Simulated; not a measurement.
# Ge2Sb: what a guessed cell relaxes into

Where does this trial cell of Ge2Sb go when cell and atoms are let free?

Computed with an electronic-structure code (DFT PBE, scalar-relativistic, plane waves, PAW, unless a step's input says otherwise).

1 further run of the same task is left out (it didn't finish).

## Step 1: The structure to begin with

The structure is trigonal, space group P-3m1 (No. 164). The conventional cell has a = 3.877 Å, b = 3.877 Å, c = 5.327 Å, α = 90.00°, β = 90.00°, γ = 120.00°. Around Ge (site symmetry 3m) lie 3 Sb at 2.75 Å and 3 Ge at 3.09 Å. Sb (site symmetry -3m) has 6 Ge at 2.75 Å as nearest neighbours.

As a file:

```cif
data_structure
_symmetry_space_group_name_H-M 'P-3m1'
_symmetry_Int_Tables_number 164
_cell_length_a 3.8775
_cell_length_b 3.8775
_cell_length_c 5.3269
_cell_angle_alpha 90.000
_cell_angle_beta 90.000
_cell_angle_gamma 120.000
_cell_volume 69.36
loop_
_atom_site_label
_atom_site_type_symbol
_atom_site_symmetry_multiplicity
_atom_site_Wyckoff_symbol
_atom_site_fract_x
_atom_site_fract_y
_atom_site_fract_z
_atom_site_occupancy
Ge1 Ge 2 d 0.33333 0.66667 0.79982 1
Sb1 Sb 1 b 0.00000 0.00000 0.50000 1
```

A structure generator made this guess: close-packed metal layers stacked AB|A, with sites between them filled layer by layer (P-3m1, No. 164). Its size is a rough estimate.

## Step 2: The guess as it stands, on a coarse mesh

input.yaml

```yaml
crystal:
  lattice:
    - [3.8775, 0.0, 0.0]
    - [-1.93875, 3.3580135, 0.0]
    - [0.0, 0.0, 5.32688939]
  atoms:
    - { symbol: Ge, position: [0.33333333, 0.66666667, 0.79982455] }
    - { symbol: Ge, position: [0.66666667, 0.33333333, 0.20017545] }
    - { symbol: Sb, position: [0.0, 0.0, 0.5] }
basis:
  ecutwfc: 420
kpoints:
  mp_grid: { grid: [6, 6, 4] }
hamiltonian:
  xc: pbe
scf:
  occupations: { method: gaussian, width: 0.1 }
  lower_state_search: "off"
output:
  forces: true
  stress: true
  eigenvalues: true
```

Started as:

```sh
$ dft run input.yaml --threads 1 --pin off --max-ram 2048MiB --backend cpu --events-out ev --progress --plain --runs-dir out
```

Log, cut to the lines that bear on the results:

```text
[...]
SCF converged after 7 iterations
Free energy (F): -15073.539205 eV
[...]
E sigma→0 (E₀):  -15073.536503 eV
Entropy (-TS):   -0.005405 eV (-1.802 meV/atom)
Fermi energy:    10.169092 eV
[...]
--- Forces (eV/Å), atoms counted from 1 ---
  atom   1  Ge     0.00000000     0.00000000     1.26115222
  atom   2  Ge     0.00000000    -0.00000000    -1.26115222
  atom   3  Sb    -0.00000000     0.00000000     0.00000000
[...]
--- Stress (GPa, compression-positive) ---
        6.477597       0.000000       0.000000
       -0.000000       6.477597       0.000000
        0.000000       0.000000       0.822674
  P = ⅓ Tr σ = 4.5926 GPa (45.926 kbar)
--- Band table (eV; the first three rows and the last of 24) ---
  k-point 0: bands = ["-18.9088", "-18.9088", "-18.8892", "-18.8792", "-18.8792", "-14.5419", "-14.5419", "-14.5314", "-14.5314", "-14.5191", "-14.5112", "-14.5112", "-14.5010", "-14.5010", "-14.4996", "-2.8715", "2.0506", "3.4148", "9.8596", "9.8596", "11.0741", "11.0741", "11.8304", [...]
[...]
```

Wall time 1.4 s (1 thread of Intel Xeon 6975P-C (Granite Rapids), shared host); peak memory 0.39 GiB.

The probe gives pressure 4.6 GPa, largest force 1.26 eV/Å, gap on this mesh none (metal). A guess like this is first relaxed loosely on the coarse mesh.

## Step 3: A loose first relaxation

Edit input.yaml of step 2 so:

```diff
@@ -22 +22,6 @@
   eigenvalues: true
+relax:
+  adjacent_minimum: "off"
+  f_tol: 0.04
+  max_steps: 70
+  cell: { stress_tol: 0.4 }
```

Started as:

```sh
$ dft run input.yaml --threads 1 --pin off --max-ram 2048MiB --backend cpu --events-out ev --progress --plain --runs-dir out
```

Log:

```text
Warning: RAYON_NUM_THREADS=1 ignored (pool sized by the plan → 1); use --threads N
Engine: dft, x86_64-unknown-linux-gnu
Pseudopotentials: kind: paw
Pseudopotential: Ge, paw, valence charge 14, recommended cutoff 420 eV (normal), Ge.paw
Pseudopotential: Sb, paw, valence charge 15, recommended cutoff 420 eV (normal), Sb.paw
Functional definition: PBE
  parameter kappa = 0.804
  parameter beta = 0.06672455060314922
  exchange = pbe_x(kappa = kappa, mu = beta*pi^2/3)
  correlation = pbe_c(beta = beta)
Crystal: 3 atoms, lattice volume = 69.360 Å³
Basis set: ecut = 420 eV, 1373 PW (Γ), exchange–correlation on 54×54×72 points (8 copies of the dense FFT grid, shifted against one another)
Bands: 26, of which v1, the nominal top of the filled ones, is band 22 counted from 1 (21 counted from 0)
Symmetry: 12 space group operations
Space group: P-3m1 (ITA 164), of the structure as read, at distance tolerance 4.1e-5 Å
k-points: 24 of 144
Non-local potential: Ge, projectors of the file, l = 0: 2, l = 1: 2, l = 2: 3, l = 3: 1
Non-local potential: Sb, projectors of the file, l = 0: 2, l = 1: 2, l = 2: 2, l = 3: 2
PAW form: soft (Blöchl's): semilocal exchange-correlation on the pseudo side does not see the compensation charge
PAW one-centre angular grid: Ge, 590 points (default); XC on 64 Gauss nodes
PAW one-centre angular grid: Sb, 590 points (default); XC on 64 Gauss nodes
Initial density: superposition of atomic densities (neutral atoms: chi_scale 0, normalization atom), corrected by the library's trained network
Initial wavefunctions: pseudopotential atomic-orbital guess
Functional: x = pbe(κ = 0.804, μ = 0.2195149727645171), c = pbe(β = 0.06672455060314922)
SCF iter   1: F=—  HF=-15073.540608 eV  |F-HF|=—  |Δ(HF+E_count)|=         —  Δρ=1.41e-3  dr2=1.98e-3  ethr=1.77e-3  ⟨swp⟩=6.2  Hψ=2702  notcnv=0
preconditioner: auto → Resta (q_TF=auto, 2.519 Å⁻¹)  ε∞=2.6  [insulator: Δε(μ)=0.121 eV  Ē_g=22.964 eV  σ=0.100 eV  W_gap=0.61  n_scr=22 (ndim 8)  ℏωp=29.2 eV  f_vac=0.001  D(μ)=1.06/eV (n_scr^D=2)  ε∞_Penn≈2.6]
SCF iter   2: F=—  HF=-15073.539206 eV  |F-HF|=—  |Δ(HF+E_count)|=   1.40e-3  Δρ=7.30e-4  dr2=4.64e-4  ethr=4.59e-6  ⟨swp⟩=2.0  Hψ=1325  notcnv=0
SCF iter   3: F=—  HF=-15073.539226 eV  |F-HF|=—  |Δ(HF+E_count)|=   2.00e-5  Δρ=2.93e-4  dr2=6.10e-5  ethr=1.08e-6  ⟨swp⟩=2.0  Hψ=1006  notcnv=0
SCF iter   4: F=—  HF=-15073.539201 eV  |F-HF|=—  |Δ(HF+E_count)|=   2.49e-5  Δρ=1.15e-4  dr2=1.05e-5  ethr=1.42e-7  ⟨swp⟩=2.0  Hψ=967  notcnv=0
SCF iter   5: F=—  HF=-15073.539205 eV  |F-HF|=—  |Δ(HF+E_count)|=   3.39e-6  Δρ=4.19e-5  dr2=1.20e-6  ethr=2.45e-8  ⟨swp⟩=2.0  Hψ=1075  notcnv=0
SCF iter   6: F=—  HF=-15073.539205 eV  |F-HF|=—  |Δ(HF+E_count)|=   5.84e-7  Δρ=1.04e-5  dr2=1.12e-7  ethr=2.80e-9  ⟨swp⟩=2.0  Hψ=1007  notcnv=0
SCF iter   7: F=-15073.539205 eV  HF=-15073.539205 eV  |F-HF|=5.02e-10  |Δ(HF+E_count)|=   7.08e-8  Δρ=3.96e-6  dr2=7.67e-9  ethr=2.33e-10  ⟨swp⟩=6.3  Hψ=2160  notcnv=0
SCF 1 converged in 7 iterations: F = -15073.539205 eV  dr2 = 7.67e-9
relax step   1: F+E_penalty+E_count = -15073.53920524 eV  Δ(F+E_penalty+E_count) = +0.000e0 eV  max|allowed force component| = 1.261e0 eV/Å  Δτ_max = 0.0000 Å  P = +4.593 GPa  Ω = 69.360 Å³  (7 SCF iters, dr2 threshold 1.00e-7 eV, accepted)
Crystal: 3 atoms, lattice volume = 71.982 Å³
Basis set: ecut = 420 eV, 1409 PW (Γ), exchange–correlation on 54×54×72 points (8 copies of the dense FFT grid, shifted against one another)
Initial density: handed on by an earlier stage of this run
Initial wavefunctions: those handed on with the density
iter 1 solved again at ethr=1.96e-4 eV; its pass at ethr=3.10e-3 eV (dr2=8.42e-2 eV) is discarded
SCF iter   1: F=—  HF=-15073.899886 eV  |F-HF|=—  |Δ(HF+E_count)|=         —  Δρ=8.88e-3  dr2=8.28e-2  ethr=1.96e-4  ⟨swp⟩=1.0  Hψ=3450  notcnv=0
preconditioner: auto → Kerker (q_TF=auto, 2.504 Å⁻¹)  [metal: Δε(μ)=0.082 eV  Ē_g=20.052 eV  σ=0.100 eV  W_gap=0.41  n_scr=22 (ndim 8)  ℏωp=25.1 eV  f_vac=0.000  D(μ)=1.46/eV (n_scr^D=8)]
SCF iter   2: F=—  HF=-15073.894021 eV  |F-HF|=—  |Δ(HF+E_count)|=   5.86e-3  Δρ=5.35e-3  dr2=3.45e-2  ethr=1.93e-4  ⟨swp⟩=1.0  Hψ=624  notcnv=0
SCF iter   3: F=—  HF=-15073.889466 eV  |F-HF|=—  |Δ(HF+E_count)|=   4.56e-3  Δρ=7.13e-4  dr2=3.65e-4  ethr=8.02e-5  ⟨swp⟩=2.0  Hψ=707  notcnv=0
SCF iter   4: F=—  HF=-15073.889590 eV  |F-HF|=—  |Δ(HF+E_count)|=   1.24e-4  Δρ=4.21e-4  dr2=1.45e-4  ethr=8.48e-7  ⟨swp⟩=2.0  Hψ=1011  notcnv=0
SCF iter   5: F=—  HF=-15073.889474 eV  |F-HF|=—  |Δ(HF+E_count)|=   1.16e-4  Δρ=1.44e-4  dr2=2.63e-5  ethr=3.37e-7  ⟨swp⟩=2.0  Hψ=1009  notcnv=0
SCF iter   6: F=—  HF=-15073.889479 eV  |F-HF|=—  |Δ(HF+E_count)|=   5.32e-6  Δρ=4.02e-5  dr2=1.24e-6  ethr=6.11e-8  ⟨swp⟩=2.0  Hψ=773  notcnv=0
SCF iter   7: F=-15073.889480 eV  HF=-15073.889480 eV  |F-HF|=8.47e-8  |Δ(HF+E_count)|=   1.12e-6  Δρ=1.28e-5  dr2=1.25e-7  ethr=6.98e-10  ⟨swp⟩=6.6  Hψ=2789  notcnv=0
SCF 2 converged in 7 iterations: F = -15073.889480 eV  dr2 = 1.25e-7
relax step   2: F+E_penalty+E_count = -15073.88948013 eV  Δ(F+E_penalty+E_count) = -3.503e-1 eV  max|allowed force component| = 2.700e-1 eV/Å  Δτ_max = 0.1981 Å  P = -1.866 GPa  Ω = 71.982 Å³  energy of the carried Pulay correction = -5.308e-4 eV  (7 SCF iters, dr2 threshold 3.00e-7 eV, accepted)
Crystal: 3 atoms, lattice volume = 66.089 Å³
Basis set: ecut = 420 eV, 1289 PW (Γ), exchange–correlation on 54×54×72 points (8 copies of the dense FFT grid, shifted against one another)
iter 1 solved again at ethr=3.60e-4 eV; its pass at ethr=3.10e-3 eV (dr2=1.55e-1 eV) is discarded
SCF iter   1: F=—  HF=-15073.951073 eV  |F-HF|=—  |Δ(HF+E_count)|=         —  Δρ=1.05e-2  dr2=1.57e-1  ethr=3.60e-4  ⟨swp⟩=1.0  Hψ=3310  notcnv=0
preconditioner: auto → Resta (q_TF=auto, 2.540 Å⁻¹)  ε∞=2.7  [insulator: Δε(μ)=0.145 eV  Ē_g=23.105 eV  σ=0.100 eV  W_gap=0.69  n_scr=22 (ndim 8)  ℏωp=30.0 eV  f_vac=0.000  D(μ)=0.77/eV (n_scr^D=2)  ε∞_Penn≈2.7]
SCF iter   2: F=—  HF=-15073.920178 eV  |F-HF|=—  |Δ(HF+E_count)|=   3.09e-2  Δρ=4.09e-3  dr2=6.70e-3  ethr=3.60e-4  ⟨swp⟩=2.0  Hψ=831  notcnv=0
SCF iter   3: F=—  HF=-15073.920103 eV  |F-HF|=—  |Δ(HF+E_count)|=   7.54e-5  Δρ=1.94e-3  dr2=1.30e-3  ethr=1.56e-5  ⟨swp⟩=2.1  Hψ=1125  notcnv=0
SCF iter   4: F=—  HF=-15073.920312 eV  |F-HF|=—  |Δ(HF+E_count)|=   2.10e-4  Δρ=3.94e-4  dr2=7.76e-5  ethr=3.02e-6  ⟨swp⟩=2.9  Hψ=1046  notcnv=0
SCF iter   5: F=—  HF=-15073.920260 eV  |F-HF|=—  |Δ(HF+E_count)|=   5.29e-5  Δρ=8.85e-5  dr2=4.83e-6  ethr=1.81e-7  ⟨swp⟩=2.0  Hψ=992  notcnv=0
SCF iter   6: F=—  HF=-15073.920262 eV  |F-HF|=—  |Δ(HF+E_count)|=   2.70e-6  Δρ=3.00e-5  dr2=5.73e-7  ethr=1.12e-8  ⟨swp⟩=2.1  Hψ=810  notcnv=0
SCF iter   7: F=-15073.920263 eV  HF=-15073.920263 eV  |F-HF|=1.16e-8  |Δ(HF+E_count)|=   5.08e-7  Δρ=4.15e-6  dr2=9.16e-9  ethr=6.98e-10  ⟨swp⟩=5.6  Hψ=2467  notcnv=0
SCF 3 converged in 7 iterations: F = -15073.920263 eV  dr2 = 9.16e-9
relax step   3: F+E_penalty+E_count = -15073.92026281 eV  Δ(F+E_penalty+E_count) = -3.078e-2 eV  max|allowed force component| = 1.576e-1 eV/Å  Δτ_max = 0.1509 Å  P = +2.829 GPa  Ω = 66.089 Å³  energy of the carried Pulay correction = +6.910e-4 eV  (7 SCF iters, dr2 threshold 3.00e-7 eV, accepted)
Crystal: 3 atoms, lattice volume = 69.226 Å³
Basis set: ecut = 420 eV, 1397 PW (Γ), exchange–correlation on 54×54×72 points (8 copies of the dense FFT grid, shifted against one another)
iter 1 solved again at ethr=1.15e-4 eV; its pass at ethr=3.10e-3 eV (dr2=4.95e-2 eV) is discarded
SCF iter   1: F=—  HF=-15073.957838 eV  |F-HF|=—  |Δ(HF+E_count)|=         —  Δρ=5.46e-3  dr2=5.03e-2  ethr=1.15e-4  ⟨swp⟩=1.0  Hψ=3283  notcnv=0
preconditioner: auto → Kerker (q_TF=auto, 2.520 Å⁻¹)  [metal: Δε(μ)=0.070 eV  Ē_g=22.970 eV  σ=0.100 eV  W_gap=0.37  n_scr=22 (ndim 8)  ℏωp=29.3 eV  f_vac=0.000  D(μ)=1.47/eV (n_scr^D=8)]
SCF iter   2: F=—  HF=-15073.951934 eV  |F-HF|=—  |Δ(HF+E_count)|=   5.90e-3  Δρ=3.19e-3  dr2=1.85e-2  ethr=1.15e-4  ⟨swp⟩=1.1  Hψ=627  notcnv=0
SCF iter   3: F=—  HF=-15073.948650 eV  |F-HF|=—  |Δ(HF+E_count)|=   3.28e-3  Δρ=5.54e-4  dr2=2.04e-4  ethr=4.29e-5  ⟨swp⟩=2.0  Hψ=713  notcnv=0
SCF iter   4: F=—  HF=-15073.948599 eV  |F-HF|=—  |Δ(HF+E_count)|=   5.14e-5  Δρ=2.76e-4  dr2=6.84e-5  ethr=4.74e-7  ⟨swp⟩=2.0  Hψ=1008  notcnv=0
SCF iter   5: F=—  HF=-15073.948592 eV  |F-HF|=—  |Δ(HF+E_count)|=   6.82e-6  Δρ=1.31e-4  dr2=2.09e-5  ethr=1.59e-7  ⟨swp⟩=2.0  Hψ=884  notcnv=0
SCF iter   6: F=—  HF=-15073.948593 eV  |F-HF|=—  |Δ(HF+E_count)|=   1.02e-6  Δρ=3.71e-5  dr2=2.11e-6  ethr=4.87e-8  ⟨swp⟩=2.0  Hψ=1103  notcnv=0
SCF iter   7: F=-15073.948593 eV  HF=-15073.948593 eV  |F-HF|=5.21e-8  |Δ(HF+E_count)|=   1.84e-7  Δρ=1.25e-5  dr2=1.37e-7  ethr=6.98e-10  ⟨swp⟩=6.7  Hψ=2845  notcnv=0
SCF 4 converged in 7 iterations: F = -15073.948593 eV  dr2 = 1.37e-7
relax step   4: F+E_penalty+E_count = -15073.94859302 eV  Δ(F+E_penalty+E_count) = -2.833e-2 eV  max|allowed force component| = 6.434e-2 eV/Å  Δτ_max = 0.0663 Å  P = -0.185 GPa  Ω = 69.226 Å³  energy of the carried Pulay correction = +2.761e-5 eV  (7 SCF iters, dr2 threshold 3.00e-7 eV, accepted)
Crystal: 3 atoms, lattice volume = 68.888 Å³
iter 1 solved again at ethr=5.14e-6 eV; its pass at ethr=3.10e-3 eV (dr2=2.21e-3 eV) is discarded
SCF iter   1: F=—  HF=-15073.950510 eV  |F-HF|=—  |Δ(HF+E_count)|=         —  Δρ=1.26e-3  dr2=2.28e-3  ethr=5.14e-6  ⟨swp⟩=2.4  Hψ=2879  notcnv=0
preconditioner: auto → Kerker (q_TF=auto, 2.522 Å⁻¹)  [metal: Δε(μ)=0.093 eV  Ē_g=22.975 eV  σ=0.100 eV  W_gap=0.45  n_scr=22 (ndim 8)  ℏωp=29.3 eV  f_vac=0.000  D(μ)=1.14/eV (n_scr^D=2)]
SCF iter   2: F=—  HF=-15073.950252 eV  |F-HF|=—  |Δ(HF+E_count)|=   2.58e-4  Δρ=7.32e-4  dr2=8.43e-4  ethr=5.14e-6  ⟨swp⟩=1.0  Hψ=625  notcnv=0
SCF iter   3: F=—  HF=-15073.950107 eV  |F-HF|=—  |Δ(HF+E_count)|=   1.45e-4  Δρ=1.21e-4  dr2=6.96e-6  ethr=1.96e-6  ⟨swp⟩=2.0  Hψ=712  notcnv=0
SCF iter   4: F=—  HF=-15073.950059 eV  |F-HF|=—  |Δ(HF+E_count)|=   4.86e-5  Δρ=6.23e-5  dr2=2.78e-6  ethr=1.62e-8  ⟨swp⟩=2.0  Hψ=1019  notcnv=0
SCF iter   5: F=—  HF=-15073.950059 eV  |F-HF|=—  |Δ(HF+E_count)|=   1.03e-7  Δρ=2.14e-5  dr2=6.57e-7  ethr=6.46e-9  ⟨swp⟩=2.3  Hψ=1024  notcnv=0
SCF iter   6: F=-15073.950059 eV  HF=-15073.950059 eV  |F-HF|=1.21e-8  |Δ(HF+E_count)|=   2.77e-8  Δρ=5.47e-6  dr2=4.67e-8  ethr=6.02e-10  ⟨swp⟩=5.6  Hψ=2390  notcnv=0
SCF 5 converged in 6 iterations: F = -15073.950059 eV  dr2 = 4.67e-8
relax step   5: F+E_penalty+E_count = -15073.95005857 eV  Δ(F+E_penalty+E_count) = -1.466e-3 eV  max|allowed force component| = 4.955e-3 eV/Å  Δτ_max = 0.0185 Å  P = +0.033 GPa  Ω = 68.888 Å³  energy of the carried Pulay correction = +9.765e-5 eV  (6 SCF iters, dr2 threshold 2.59e-7 eV, accepted)
Initial wavefunctions: pseudopotential atomic-orbital guess (no wavefunctions were taken with the density)
iter 1 solved again at ethr=2.00e-7 eV; its pass at ethr=3.10e-3 eV (dr2=8.61e-5 eV) is discarded
SCF iter   1: F=—  HF=-15073.946619 eV  |F-HF|=—  |Δ(HF+E_count)|=         —  Δρ=7.95e-4  dr2=9.50e-6  ethr=2.00e-7  ⟨swp⟩=2.7  Hψ=4046  notcnv=0
preconditioner: auto → Kerker (q_TF=auto, 2.522 Å⁻¹)  [metal: Δε(μ)=0.082 eV  Ē_g=22.977 eV  σ=0.100 eV  W_gap=0.40  n_scr=22 (ndim 8)  ℏωp=29.3 eV  f_vac=0.000  D(μ)=1.15/eV (n_scr^D=2)]
SCF iter   2: F=—  HF=-15073.949080 eV  |F-HF|=—  |Δ(HF+E_count)|=   2.46e-3  Δρ=4.03e-4  dr2=2.41e-6  ethr=2.21e-8  ⟨swp⟩=2.0  Hψ=764  notcnv=0
SCF iter   3: F=—  HF=-15073.949944 eV  |F-HF|=—  |Δ(HF+E_count)|=   8.64e-4  Δρ=1.06e-5  dr2=1.58e-8  ethr=5.61e-9  ⟨swp⟩=2.0  Hψ=715  notcnv=0
SCF iter   4: F=—  HF=-15073.949944 eV  |F-HF|=—  |Δ(HF+E_count)|=   5.20e-7  Δρ=2.56e-6  dr2=7.26e-9  ethr=4.47e-12  ⟨swp⟩=5.3  Hψ=2432  notcnv=0
SCF iter   5: F=—  HF=-15073.949944 eV  |F-HF|=—  |Δ(HF+E_count)|=   1.62e-9  Δρ=1.46e-6  dr2=3.45e-9  ethr=1.69e-11  ⟨swp⟩=2.0  Hψ=845  notcnv=0
SCF iter   6: F=-15073.949944 eV  HF=-15073.949944 eV  |F-HF|=1.46e-10  |Δ(HF+E_count)|=  2.80e-10  Δρ=6.35e-7  dr2=6.31e-10  ethr=4.47e-12  ⟨swp⟩=4.1  Hψ=1908  notcnv=0
SCF 6 converged in 6 iterations: F = -15073.949944 eV  dr2 = 6.31e-10
relax step   6: F+E_penalty+E_count = -15073.94994434 eV  Δ(F+E_penalty+E_count) = +1.142e-4 eV  max|allowed force component| = 4.860e-3 eV/Å  Δτ_max = 0.0000 Å  P = +0.034 GPa  Ω = 68.888 Å³  stress off target by 6.31e-2 GPa  SCF on the basis re-selected at this cell (its energy is not comparable with the rows above)  (6 SCF iters)
basis re-selected at this cell: Δ(F+E_penalty+E_count) = +1.142e-4 eV, ΔP = +0.001 GPa vs the last step (what re-selecting the basis moved, of the pressure what is left beyond the Pulay correction that the steps carried, after the strain that the cell walked since its last selection, with what the two solves' SCF thresholds leave and, on support functions, any second-order correction that the steps lacked; it is no measure of the basis error at this ecutwfc). This SCF's stress stands 6.31e-2 GPa from its target on what of the cell is left free (relax.cell.stress_tol is 4.00e-1 GPa) and its largest allowed force component is 4.86e-3 eV/Å (relax.f_tol is 4.00e-2 eV/Å): within both
SCF converged after 6 iterations
Free energy (F): -15073.949944 eV
Harris-Foulkes:  -15073.949944 eV  (|F-HF|=1.46e-10)
Internal energy: -15073.944197 eV  (E = F + TS)
E sigma→0 (E₀):  -15073.947071 eV
Entropy (-TS):   -0.005747 eV (-1.916 meV/atom)
Fermi energy:    10.178286 eV
--- Per-component energies (eV) ---
  E_band       = -412.024018
  E_kinetic    = 427.260578
  E_local      = -6040.078702  (includes V_loc(G=0)·N_el)
  E_nonlocal   = 1194.534919
  E_hartree    = 2671.280994
  E_xc         = -289.195938
  E_vxc        = -224.838959  (∫ρ·V_xc dr)
  E_paw        = -8610.320046  (= ΣΔE_a)
  E_vpaw       = -1111.465122  (= ΣTr[D̂ρ^β])
  E_aug_tail   = 0.000661  (compensation charges beyond the density's cutoff)
  E_ewald      = -4427.426664
  E_smearing   = -0.005747  (= −TS)
  E_closure    = -0.000000  (closes the sum)
  Σ components = -15073.949944   (vs F -15073.949944, Δ=0.00e0)
--- Forces (eV/Å), atoms counted from 1 ---
  atom   1  Ge     0.00000000     0.00000000     0.00485980
  atom   2  Ge     0.00000000     0.00000000    -0.00485980
  atom   3  Sb     0.00000000     0.00000000     0.00000000
  max |Σ_I F_I| component: 4.63e-18 eV/Å
--- Stress (GPa, compression-positive) ---
        0.019472       0.000000       0.000000
        0.000000       0.019472      -0.000000
        0.000000       0.000000       0.063141
  P = ⅓ Tr σ = 0.0340 GPa (0.340 kbar)
--- Band table (eV; the first three rows and the last of 24) ---
  k-point 0: bands = ["-18.8785", "-18.8785", "-18.8651", "-18.8648", "-18.8648", "-14.4716", "-14.4716", "-14.4171", "-14.4171", "-14.4149", "-14.3532", "-14.3449", "-14.3449", "-14.3163", "-14.3163", "-2.4713", "2.6929", "3.3425", "10.1867", "10.1867", "10.3017", "10.3017", "11.3284", "12.1670", "15.4317", "15.4317"]
  k-point 1: bands = ["-18.8785", "-18.8785", "-18.8648", "-18.8648", "-18.8648", "-14.4733", "-14.4733", "-14.4173", "-14.4173", "-14.4148", "-14.3529", "-14.3447", "-14.3447", "-14.3147", "-14.3147", "-2.1202", "0.6617", "5.8074", "9.9744", "9.9744", "10.8516", "10.9524", "10.9524", "12.4097", "14.0920", "14.0920"]
  k-point 2: bands = ["-18.8785", "-18.8785", "-18.8649", "-18.8649", "-18.8645", "-14.4749", "-14.4749", "-14.4174", "-14.4174", "-14.4147", "-14.3526", "-14.3446", "-14.3446", "-14.3131", "-14.3131", "-1.1792", "-0.9481", "8.1095", "9.3791", "9.9342", "9.9342", "11.9233", "11.9233", "12.6231", "12.6231", "13.2108"]
  k-point 23: bands = ["-18.8759", "-18.8759", "-18.8642", "-18.8642", "-18.8572", "-14.4683", "-14.4062", "-14.4062", "-14.3985", "-14.3911", "-14.3911", "-14.3626", "-14.3588", "-14.3588", "-14.3234", "1.3070", "2.0323", "2.0323", "5.3832", "5.5687", "5.5687", "13.7217", "14.2071", "14.2071", "15.1026", "15.1026"]
--- Relaxed structure (5 steps of the walk, 5 accepted, 1 SCFs on fresh bases) ---
  F+E_penalty+E_count = -15073.94994434 eV   max|allowed force component| = 4.860e-3 eV/Å   (the final SCF, on the basis selected at the relaxed cell)
  cell:  # Å, volume = 68.8880 Å³
    - [3.9673110994684384, 0.0, 0.0]
    - [-1.9836555497342192, 3.4357921968556395, -3.3579869327430554e-33]
    - [0.0, -5.326847243268525e-33, 5.053827926168456]
  atoms:
    - { symbol: Ge, position: [0.3333333333333333, 0.6666666666666666, 0.8563596179896514] }
    - { symbol: Ge, position: [0.6666666666666666, 0.3333333333333333, 0.14364038201034846] }
    - { symbol: Sb, position: [-1.5538070310981489e-34, -1.2745167102031503e-35, 0.5] }
```

It took 10 s on 1 thread of Intel Xeon 6975P-C (Granite Rapids), shared host; peak memory 0.4 GiB.

Relaxation path:

| step | E - E(step 1) (eV/cell) | largest force component (eV/Å) | pressure (GPa) | volume (Å³) |
| --- | --- | --- | --- | --- |
| 1 | 0.0000 | 1.2612 | 4.59 | 69.36 |
| 2 | -0.3503 | 0.2700 | -1.87 | 71.98 |
| 3 | -0.3811 | 0.1576 | 2.83 | 66.09 |
| 4 | -0.4094 | 0.0643 | -0.18 | 69.23 |
| 5 | -0.4109 | 0.0050 | 0.03 | 68.89 |
| 6 | -0.4107 | 0.0049 | 0.03 | 68.89 |

Step 1 is the start. Step 6 repeats the geometry before it on a plane-wave basis chosen anew for that cell, so its energy need not be comparable with the rows above.

|  | before | after | change |
| --- | --- | --- | --- |
| a (Å) | 3.877 | 3.967 | +2.3 % |
| b (Å) | 3.877 | 3.967 | +2.3 % |
| c (Å) | 5.327 | 5.054 | -5.1 % |
| volume (Å³/atom) | 23.12 | 22.96 | -0.7 % |
| shortest distance (Å) | 2.750 | 2.712 | -1.4 % |
| space group (0.01 Å) | P-3m1 | P-3m1 | same |

Forces and stress were held to the start's 12 operations: a distortion of lower symmetry was not tested.

(Continued in part 2 of 2.)
